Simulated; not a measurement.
**One shape, several levels: KOH (SMILES [OH][K])**

We compute a comparison of 6 runs (SVWN5/STO-3G, UPBE0/STO-3G, r2SCAN0/STO-3G, UMP2/STO-3G, CCSD(T)/STO-3G, FCI/STO-3G) of KOH. 

The calculation is run with an electronic-structure code.

62 further runs of the same task are left out: 10 that didn't finish, 52 set aside as unsound or not needed.

## (1) The system as given

KOH has 3 atoms, charge 0, and is taken as a singlet. As SMILES, `[OH][K]`. The H3–O1 distance was set to 2.386 Å, away from the relaxed value. At this shape a bond of the SMILES string is far longer than usual.

Bond lengths: O1–K2 2.210 Å.

## (2) The energy at SVWN5/STO-3G (run 1)

The input, molecule.yaml:

```yaml
crystal:
  periodic: [false, false, false]
  atoms:
    - {symbol: O, position_ang: [0.880657, -0.188992, 0.461277]}
    - {symbol: K, position_ang: [2.809057, -0.551392, 1.477577]}
    - {symbol: H, position_ang: [-1.201800, 0.204000, -0.635700]}
basis:
  gaussian:
    orbitals: STO-3G
hamiltonian:
  xc: {name: SVWN5}
accuracy: high
```

Command:

```sh
dft run molecule.yaml --threads 1 --pin off --max-ram 2610MiB --events-out events.jsonl --progress --plain --runs-dir runs
```

The program printed:

```text
Warning: RAYON_NUM_THREADS=1 ignored (pool sized by the plan → 1); use --threads N
Functional definition: SVWN5
  name "SVWN5"
  exchange = slater_x
  correlation = vwn5_c
379 factors; integrals over basis functions are off by at most 1.7e-7 eV
mean field evaluation 1: about -18107.9803 eV, gradient 4.5e1 eV
mean field evaluation 2: about -17935.7040 eV, gradient 1.3e2 eV
mean field evaluation 4: about -18097.8268 eV, gradient 3.8e1 eV
mean field evaluation 8: about -18108.1195 eV, gradient 1.6e1 eV
mean field evaluation 16: about -18119.7048 eV, gradient 1.6e-2 eV
mean field evaluation 32: about -18119.6928 eV, gradient 1.9e-8 eV
mean field evaluation 64: about -18114.3262 eV, gradient 1.1e1 eV
mean field evaluation 96: about -18119.6913 eV, gradient 3.0e-3 eV
mean field evaluation 128: about -18119.6899 eV, gradient 1.8e-1 eV
mean field evaluation 160: about -18119.6924 eV, gradient 2.3e-3 eV
mean field evaluation 192: about -18119.6922 eV, gradient 5.2e-2 eV
mean field -18119.69284429 eV, -665.8864300588 hartree, gradient 1.8e-8 eV, S^2 0.000000; 4 other end points of the search recorded, 0 dependent functions left out
reference -18119.69284652 eV, -665.8864301405 hartree; 14, 14 occupied and 5, 5 virtual orbitals, 379 factors
Total energy: -18119.69284652 eV, -665.8864301405 hartree
```

It took 26 s on 1 thread of Arm Neoverse V1, shared host; peak memory 0.1 GiB.

## (3) A single-point energy at UPBE0/STO-3G (run 2)

The input, in.yaml:

```yaml
basis:
  gaussian:
    orbitals: STO-3G
crystal:
  periodic: [false, false, false]
  atoms:
    - {symbol: O, position_ang: [0.880657, -0.188992, 0.461277]}
    - {symbol: K, position_ang: [2.809057, -0.551392, 1.477577]}
    - {symbol: H, position_ang: [-1.201800, 0.204000, -0.635700]}
magnetization:
  spin_polarized: true
hamiltonian:
  xc: {name: PBE0}
accuracy: high
```

Command:

```sh
dft run in.yaml --threads 1 --pin off --max-ram 2610MiB --events-out events.jsonl --progress --plain --runs-dir runs
```

The program printed (excerpt; [...] marks lines left out):

```text
Warning: RAYON_NUM_THREADS=1 ignored (pool sized by the plan → 1); use --threads N
Functional definition: PBE0
  name "PBE0"
[...]
379 factors; integrals over basis functions are off by at most 1.7e-7 eV
[...]
mean field -18179.51661873 eV, -668.0849132194 hartree, gradient 1.9e-8 eV, S^2 1.294380; 14 other end points of the search recorded, 0 dependent functions left out
reference -18179.51662061 eV, -668.0849132886 hartree; 14, 14 occupied and 5, 5 virtual orbitals, 379 factors
Total energy: -18179.51662061 eV, -668.0849132886 hartree
```

It took 27 s on 1 thread of Arm Neoverse V1, shared host; peak memory 0.15 GiB.

Runs 3 to 5 aren't shown in full; the table further down has their settings and results.

## (4) A single-point energy at FCI/STO-3G (run 6)

The input, molecule.yaml:

```yaml
crystal:
  periodic: [false, false, false]
  atoms:
    - symbol: O
      position_ang: [0.880657, -0.188992, 0.461277]
    - symbol: K
      position_ang: [2.809057, -0.551392, 1.477577]
    - symbol: H
      position_ang: [-1.201800, 0.204000, -0.635700]
basis:
  gaussian:
    orbitals: STO-3G
correlation:
  method: fci
  frozen_orbitals: {H: 0, K: 5, O: 1}
accuracy: high
```

Command:

```sh
dft run molecule.yaml --threads 1 --pin off --max-ram 2610MiB --events-out events.jsonl --progress --plain --runs-dir runs
```

The program printed (excerpt; [...] marks lines left out):

```text
Warning: RAYON_NUM_THREADS=1 ignored (pool sized by the plan → 1); use --threads N
Functional definition: HF
  name "HF"
[...]
379 factors; integrals over basis functions are off by at most 1.7e-7 eV
[...]
mean field -18152.40898462 eV, -667.0887260402 hartree, gradient 1.5e-8 eV, S^2 0.000000; 12 other end points of the search recorded, 0 dependent functions left out; unrestricted orbitals would lower it
determinant -18152.40898462 eV, -667.0887260402 hartree, with singles and doubles -18157.53438853 eV, -667.2770811595 hartree
determinant -18150.41707577 eV, -667.0155247399 hartree, with singles and doubles -18154.51416690 eV, -667.1660900621 hartree
unrestricted determinant -18157.93873400 eV, -667.2919405816 hartree, S^2 1.6218
6 core orbitals not correlated: weight in the atoms' cores, before any rotation towards them, 1.000 or more for the frozen orbitals, at most 0.000 for the correlated occupied ones
reference -18152.40898462 eV, -667.0887260402 hartree; 8, 8 occupied and 5, 5 virtual orbitals, 379 factors
state -18159.98407862 eV, -667.3671056100 hartree
Total energy: -18159.98407862 eV, -667.3671056100 hartree
```

Wall time 9.3 s (1 thread of Arm Neoverse V1, shared host); peak memory 0.15 GiB.

## (5) Overview of the runs

```tsv
run	level	frozen core orbitals	energy (Eh)	wall time
1	SVWN5/STO-3G	–	-665.886430	26 s
2	UPBE0/STO-3G	–	-668.084913	27 s
3	r2SCAN0/STO-3G	–	-668.146483	4.8 s
4	UMP2/STO-3G	6	-667.348122	1.4 s
5	CCSD(T)/STO-3G	6	-667.299504	0.56 s
6	FCI/STO-3G	6	-667.367106	9.3 s
```

## (6) Results

```
                                          quantity          value
                               run 6: total energy  -667.36711 Eh
run 6: correlation energy (6 core orbitals frozen)     -278.4 mEh
```

In words: Against full CI in this basis: UMP2 +19.0 mEh; CCSD(T) +67.6 mEh. Totals of different functionals can't be ranked against each other. In run 5 the T1 diagnostic is large, so a single reference may not serve. In run 5 the log says that unrestricted orbitals would lower the reference, so the values rest on an unstable closed-shell determinant (other closed-shell runs at this shape may share the fault). In runs 1, 2, 3, 4, 5, 6 the basis is minimal, so the values are rough. Spin contamination of the reference: run 4 ⟨S²⟩ = 1.81, run 2 ⟨S²⟩ = 1.29. Where it is this large, the reference is a mixture of spin states, and values that rest on it are in doubt. All runs together took 69 s, the longest 27 s.
